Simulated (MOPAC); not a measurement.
**C4H4O3SSe (SMILES O=S(=O)(O)c1ccc[se]1): PM6-ORG**

Wanted: a structure relaxation of C4H4O3SSe. 

Program for the calculation: MOPAC 23.2.5.

7 further runs of the same task are left out: 1 that didn't finish, 6 set aside as unsound or not needed.

## (1) The system as given

C4H4O3SSe: 13 atoms, total charge 0, spin state singlet. As SMILES, `O=S(=O)(O)c1ccc[se]1`. All atoms were displaced at random from a relaxed shape. The run starts from this shape.

Bond lengths: O1–S2 1.438 Å, S2–O3 1.417 Å, S2–O4 1.595 Å, S2–C5 1.748 Å, C5–C6 1.347 Å, C6–C7 1.403 Å, C7–C8 1.358 Å, C5–Se9 1.859 Å, C8–Se9 1.856 Å, O4–H10 0.979 Å, C6–H11 1.098 Å, C7–H12 1.082 Å, C8–H13 1.084 Å. Some angles: O1–S2–O3 124.4°, O1–S2–O4 106.9°, O1–S2–C5 107.7°, O3–S2–O4 104.6°, O3–S2–C5 108.7°, O4–S2–C5 102.4°, S2–C5–C6 126.4°, S2–C5–Se9 121.1°, C6–C5–Se9 112.5°, C5–C6–C7 114.9°.

## (2) A geometry optimisation at PM6-ORG

Input file mol.mop:

```
PM6-ORG PRECISE BONDS GNORM=0.05 EF CYCLES=300 DISP AUX(PRECISION=6) T=10M THREADS=1
C4H4O3SSe charge 0

O      0.826581    -0.261204    -2.539454
S      1.499274    -0.275042    -1.268395
O      2.488696    -1.218957    -0.896946
O      2.214124     1.141057    -1.106455
C      0.277297    -0.223426    -0.019054
C     -1.039465    -0.004886    -0.197685
C     -1.802364    -0.002930     0.979916
C     -1.095339    -0.282726     2.105158
Se     0.706743    -0.560247     1.758472
H      1.733011     1.803698    -1.642135
H     -1.432461     0.191406    -1.203662
H     -2.876089     0.128691     0.998537
H     -1.495105    -0.398347     3.105764
```

Command:

```bash
mopac mol.mop
```

mol.out:

```text
MOPAC v23.2.5
PM6-ORG CALCULATION RESULTS
[...]
 *  GNORM      - EXIT WHEN GRADIENT NORM DROPS BELOW 0.050
[...]
           Empirical Formula: C4 H4 O3 S Se  =    13 atoms
      MOLECULAR POINT GROUP   :   C1
[...]
 CYCLE:     1 TIME:   0.039 TIME LEFT: 10.00M  GRAD.:   125.827 HEAT: -88.72166
[...]
 CYCLE:    82 TIME:   0.008 TIME LEFT:  9.98M  GRAD.:     0.031 HEAT: -102.0872
[...]
     SCF FIELD WAS ACHIEVED
[...]
                              SUM =       -102.08718 KCAL/MOL = FINAL HEAT OF FORMATION
          TOTAL ENERGY            =      -1763.22037 EV
          ELECTRONIC ENERGY       =      -7191.98603 EV
          CORE-CORE REPULSION     =       5428.76566 EV
          COSMO AREA              =        165.74 SQUARE ANGSTROMS
          COSMO VOLUME            =        164.95 CUBIC ANGSTROMS
          GRADIENT NORM           =          0.03113          =       0.00863 PER ATOM
          IONIZATION POTENTIAL    =          8.610818 EV
          HOMO LUMO ENERGIES (EV) =         -8.611 -0.569
          NO. OF FILLED LEVELS    =         25
          MOLECULAR WEIGHT        =        211.0938         POINT GROUP:  C1
[...]
              NET ATOMIC CHARGES AND DIPOLE CONTRIBUTIONS
  ATOM NO.   TYPE          CHARGE      No. of ELECS.   s-Pop       p-Pop       d-Pop
    1          O          -0.884883        6.8849     1.94771     4.93718
    2          S           2.382241        3.6178     1.21326     1.85573     0.54877
    3          O          -0.902896        6.9029     1.94841     4.95449
    4          O          -0.801984        6.8020     1.91661     4.88537
    5          C          -0.498417        4.4984     1.09625     3.40216
    6          C           0.041249        3.9588     1.03753     2.92122
    7          C          -0.098908        4.0989     1.03280     3.06611
    8          C          -0.210390        4.2104     1.04393     3.16646
    9         Se           0.363881        5.6361     1.91662     3.71950
   10          H           0.351027        0.6490     0.64897
   11          H           0.083571        0.9164     0.91643
   12          H           0.077593        0.9224     0.92241
[...]
 DIPOLE           X         Y         Z       TOTAL
 POINT-CHG.    -1.051     0.586     3.642     3.836
 HYBRID        -1.108     1.006    -0.861     1.726
 SUM           -2.158     1.592     2.782     3.864
[...]
 * JOB ENDED NORMALLY *
[...]
```

Wall time 1.6 s (1 thread of AMD EPYC, shared host).

Steps, from the record of the run:

| step | energy from the first frame kept (eV) | largest force (eV/Å) |
| --- | --- | --- |
| 0 | 0.0000 | 3.0730 |
| 4 | -0.3816 | 1.3563 |
| 8 | -0.4757 | 0.6924 |
| 12 | -0.5133 | 0.3963 |
| 16 | -0.5363 | 0.2041 |
| 20 | -0.5470 | 0.2367 |
| 24 | -0.5542 | 0.1739 |
| 28 | -0.5650 | 0.0844 |
| 32 | -0.5693 | 0.0591 |
| 36 | -0.5717 | 0.3408 |
| 40 | -0.5736 | 0.0414 |
| 44 | -0.5743 | 0.0359 |
| 48 | -0.5748 | 0.0402 |
| 52 | -0.5753 | 0.0184 |
| 56 | -0.5767 | 0.0308 |
| 60 | -0.5783 | 0.0771 |
| 64 | -0.5790 | 0.0300 |
| 68 | -0.5794 | 0.0120 |
| 72 | -0.5795 | 0.0167 |
| 76 | -0.5796 | 0.0030 |
| 80 | -0.5796 | 0.0018 |
| 81 | -0.5796 | 0.0005 |

After the run. Bond lengths: O1–S2 1.442 Å, S2–O3 1.445 Å, S2–O4 1.708 Å, S2–C5 1.781 Å, C5–C6 1.367 Å, C6–C7 1.437 Å, C7–C8 1.358 Å, C5–Se9 1.907 Å, C8–Se9 1.861 Å, O4–H10 0.943 Å, C6–H11 1.092 Å, C7–H12 1.086 Å, C8–H13 1.090 Å. Some angles: O1–S2–O3 121.6°, O1–S2–O4 108.5°, O1–S2–C5 109.0°, O3–S2–O4 107.4°, O3–S2–C5 110.6°, O4–S2–C5 97.0°, S2–C5–C6 119.4°, S2–C5–Se9 131.4°, C6–C5–Se9 109.2°, C5–C6–C7 116.1°.

## (3) What came out

At PM6-ORG:

```
               quantity            value
total energy at the end     -64.79715 Eh
          dipole moment           3.86 D
            HOMO energy         -8.61 eV
            LUMO energy         -0.57 eV
          HOMO–LUMO gap          8.04 eV
      dispersion energy   -100.92 kJ/mol
      heat of formation  -102.1 kcal/mol
```

**Reading.** At the final geometry: Bond lengths: O1–S2 1.442 Å, S2–O3 1.445 Å, S2–O4 1.708 Å, S2–C5 1.781 Å, C5–C6 1.367 Å, C6–C7 1.437 Å, C7–C8 1.358 Å, C5–Se9 1.907 Å, C8–Se9 1.861 Å, O4–H10 0.943 Å, C6–H11 1.092 Å, C7–H12 1.086 Å, C8–H13 1.090 Å. Some angles: O1–S2–O3 121.6°, O1–S2–O4 108.5°, O1–S2–C5 109.0°, O3–S2–O4 107.4°, O3–S2–C5 110.6°, O4–S2–C5 97.0°, S2–C5–C6 119.4°, S2–C5–Se9 131.4°, C6–C5–Se9 109.2°, C5–C6–C7 116.1°. The optimisation took 81 steps and changed the energy by -0.580 eV.
